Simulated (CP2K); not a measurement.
**CH7FSi2 (SMILES F[SiH2]C[SiH3]): PM3**

What is the energy change on altering one bond length of CH7FSi2 at PM3? 

The results are computed with CP2K 2026.2.

4 further runs of the same task are left out: 3 that didn't finish, 1 set aside as unsound or not needed.

### 1 The structure to begin with

CH7FSi2: 11 atoms, total charge 0, spin state singlet. As SMILES, `F[SiH2]C[SiH3]`. The coordinates come from a PBE0-D4/def2-TZVP relaxation. This is one conformer, not always the lowest.

Bond lengths: F1–Si2 1.604 Å, Si2–C3 1.854 Å, C3–Si4 1.877 Å, Si2–H5 1.484 Å, Si2–H6 1.484 Å, C3–H7 1.097 Å, C3–H8 1.095 Å, Si4–H9 1.485 Å, Si4–H10 1.488 Å, Si4–H11 1.487 Å. Some angles: F1–Si2–C3 109.3°, Si2–C3–Si4 115.3°, F1–Si2–H5 107.5°, F1–Si2–H6 107.1°, C3–Si2–H5 110.7°, C3–Si2–H6 112.0°, Si2–C3–H7 107.4°, Si2–C3–H8 109.5°, Si4–C3–H7 108.3°, Si4–C3–H8 109.0°.

### 2 A single-point energy at PM3

The input, mol.inp:

```
&GLOBAL
 PROJECT_NAME mol
 RUN_TYPE ENERGY
 PRINT_LEVEL MEDIUM
&END GLOBAL

&FORCE_EVAL
 METHOD QS
 &DFT
  &QS
   METHOD PM3
   EPS_DEFAULT 1.0E-10
   &SE
    &COULOMB
     CUTOFF [angstrom] 50
     RC_RANGE [angstrom] 0
    &END COULOMB
    &EXCHANGE
     CUTOFF [angstrom] 50
     RC_RANGE [angstrom] 0
    &END EXCHANGE
   &END SE
  &END QS
  &POISSON
   PERIODIC NONE
   POISSON_SOLVER ANALYTIC
  &END POISSON
  &SCF
   SCF_GUESS ATOMIC
   EPS_SCF 1.0E-07
   MAX_SCF 30
   &OT
    MINIMIZER CG
    PRECONDITIONER FULL_SINGLE_INVERSE
   &END OT
   &OUTER_SCF
    EPS_SCF 1.0E-07
    MAX_SCF 10
   &END OUTER_SCF
  &END SCF
  &PRINT
   &MOMENTS
    PERIODIC F
    REFERENCE COM
    MAX_MOMENT 1
   &END MOMENTS
   &MO_CUBES
    NLUMO 5
    NHOMO -1
    WRITE_CUBE F
   &END MO_CUBES
   &HIRSHFELD OFF
   &END HIRSHFELD
  &END PRINT
 &END DFT
 &SUBSYS
  &CELL
   ABC 13.1 14.9 14
   PERIODIC NONE
  &END CELL
  &COORD
   UNIT bohr
   F     -3.0785528     3.1509293     0.3817247
   Si    -0.1307690     2.8315656     1.0098696
   C      0.6598924    -0.5780672     1.1442292
   Si    -0.2970649    -2.4696831    -1.7001866
   H      1.3114699     4.1061859    -1.0299007
   H      0.3320249     4.1148786     3.4608444
   H      2.7157254    -0.7279225     1.3655161
   H     -0.1914293    -1.4193733     2.8325105
   H     -3.0923478    -2.6236958    -1.8816003
   H      0.6990097    -1.2579907    -4.0328645
   H      0.7419065    -5.0758044    -1.5348356
  &END COORD
  &TOPOLOGY
   &CENTER_COORDINATES
   &END CENTER_COORDINATES
  &END TOPOLOGY
 &END SUBSYS
&END FORCE_EVAL
```

The run is started by

```bash
$ OMP_NUM_THREADS=1 cp2k.psmp -i mol.inp > mol.out 2>&1
```

The program printed (excerpt; [...] marks lines left out):

```text
CP2K| version string:                                       CP2K version 2026.2
[...]
 GLOBAL| Method name                                                        CP2K
[...]
 GLOBAL| Run type                                                         ENERGY
[...]
                             - Atoms:                                         11
[...]
                             - Spherical basis functions:                     23
[...]
 Number of electrons:                                                         26
[...]
     1 OT CG       0.80E-01    0.0     0.34302216       -25.4721115284 -2.55E+01
[...]
    12 OT CG       0.32E+00    0.0     0.00000007       -29.8820970081 -1.72E-12
  *** SCF run converged in    12 steps ***
  Core-core repulsion energy [eV]:                           1349.81059299096228
  Core Hamiltonian energy [eV]:                             -1297.85385827292998
  Two-electron integral energy [eV]:                        -1730.17989368697681
  Electronic energy [eV]:                                   -2162.94380511641839
  Total energy [eV]:                                         -813.13321212545600
  Atomic reference energy [eV]:                               809.28236448324515
  Heat of formation [kcal/mol]:                               -88.80266328237961
[...]
 SE_DIPOLE| Moment [Debye]         -1.39535591       0.41596167      -0.59855822
 SE_DIPOLE| Derivative [a.u.]       0.00000000       0.00000000       0.00000000
 *** WARNING in qs_scf_post_se.F:140 :: Printing of MO cube files not ***
 *** implemented for Semi-Empirical method.                           ***
 ENERGY| Total FORCE_EVAL ( QS ) energy [hartree]            -29.882097008070399
[...]
```

Run time: 0.73 s. Hardware: 1 thread of Arm Neoverse V1, shared host; peak memory 0.26 GiB.

### 3 The distorted shape at the same level

The input, molecule.inp:

```
&GLOBAL
 PROJECT molecule
 RUN_TYPE ENERGY
 PRINT_LEVEL MEDIUM
&END GLOBAL
&FORCE_EVAL
 METHOD QS
 &DFT
  &QS
   METHOD PM3
   EPS_DEFAULT 1.0E-10
   &SE
    &COULOMB
     CUTOFF [angstrom] 50
     RC_RANGE [angstrom] 0
    &END COULOMB
    &EXCHANGE
     CUTOFF [angstrom] 50
     RC_RANGE [angstrom] 0
    &END EXCHANGE
   &END SE
  &END QS
  &POISSON
   PERIODIC NONE
   POISSON_SOLVER ANALYTIC
  &END POISSON
  &SCF
   SCF_GUESS ATOMIC
   EPS_SCF 1.0E-07
   MAX_SCF 30
   &OT
    MINIMIZER CG
    PRECONDITIONER FULL_SINGLE_INVERSE
   &END OT
   &OUTER_SCF
    EPS_SCF 1.0E-07
    MAX_SCF 10
   &END OUTER_SCF
  &END SCF
  &PRINT
   &MOMENTS
    PERIODIC F
    REFERENCE COM
    MAX_MOMENT 1
   &END MOMENTS
   &MO_CUBES
    NLUMO 5
    NHOMO -1
    WRITE_CUBE F
   &END MO_CUBES
   &HIRSHFELD OFF
   &END HIRSHFELD
  &END PRINT
 &END DFT
 &SUBSYS
  &CELL
   ABC 13.6 17 13.9
   PERIODIC NONE
  &END CELL
  &COORD
   UNIT bohr
   F     -4.0273503     7.2425095     0.2204932
   Si    -1.0795665     6.9231458     0.8486382
   C      0.6598924    -0.5780672     1.1442292
   Si    -0.2970649    -2.4696831    -1.7001866
   H      0.3626725     8.1977661    -1.1911322
   H     -0.6167726     8.2064588     3.2996130
   H      2.7157254    -0.7279225     1.3655161
   H     -0.1914293    -1.4193733     2.8325105
   H     -3.0923478    -2.6236958    -1.8816003
   H      0.6990097    -1.2579907    -4.0328645
   H      0.7419065    -5.0758044    -1.5348356
  &END COORD
  &TOPOLOGY
   &CENTER_COORDINATES
   &END CENTER_COORDINATES
  &END TOPOLOGY
 &END SUBSYS
&END FORCE_EVAL
```

The run is started by

```bash
$ OMP_NUM_THREADS=1 cp2k.psmp -i molecule.inp > molecule.out 2>&1
```

The program printed (excerpt; [...] marks lines left out):

```text
CP2K| version string:                                       CP2K version 2026.2
[...]
 GLOBAL| Method name                                                        CP2K
[...]
 GLOBAL| Run type                                                         ENERGY
[...]
                             - Atoms:                                         11
[...]
                             - Spherical basis functions:                     23
[...]
 Number of electrons:                                                         26
[...]
     1 OT CG       0.80E-01    0.0     0.34823371       -25.3116325258 -2.53E+01
[...]
    16 OT CG       0.26E+00    0.0     0.00000010       -29.6735177874 -1.62E-12
  *** SCF run converged in    16 steps ***
  Core-core repulsion energy [eV]:                           1115.01883273425824
  Core Hamiltonian energy [eV]:                             -1287.10411032064394
  Two-electron integral energy [eV]:                        -1270.74441059969013
  Electronic energy [eV]:                                   -1922.47631562048923
  Total energy [eV]:                                         -807.45748288623076
  Atomic reference energy [eV]:                               809.28236448324515
  Heat of formation [kcal/mol]:                                42.08277268971029
[...]
 SE_DIPOLE| Moment [Debye]         -1.07511529       0.55917060      -0.40551996
 SE_DIPOLE| Derivative [a.u.]       0.00000000       0.00000000       0.00000000
 *** WARNING in qs_scf_post_se.F:140 :: Printing of MO cube files not ***
 *** implemented for Semi-Empirical method.                           ***
 ENERGY| Total FORCE_EVAL ( QS ) energy [hartree]            -29.673517787360986
[...]
```

Wall time 0.79 s (1 thread of Arm Neoverse V1, shared host); peak memory 0.26 GiB.

### 4 What came out

Level: PM3.

```
                                                          quantity           value
                                         first shape: total energy    -29.88210 Eh
                                        first shape: dipole moment          1.57 D
                                    first shape: heat of formation  -88.8 kcal/mol
                                     distorted shape: total energy    -29.67352 Eh
                                    distorted shape: dipole moment          1.28 D
                                distorted shape: heat of formation   42.1 kcal/mol
energy change with the Si2–C3 bond stretched from 1.854 to 4.078 Å        5.676 eV
```

In words: One bond (distorted shape) is far stretched, which a spin-restricted single reference describes badly. With the Si2–C3 bond stretched from 1.854 to 4.078 Å the energy rises by 5.68 eV (131 kcal/mol). The first shape isn't relaxed at this level, so the change isn't measured from a minimum. A restricted reference can't describe the breaking bond well at this length.
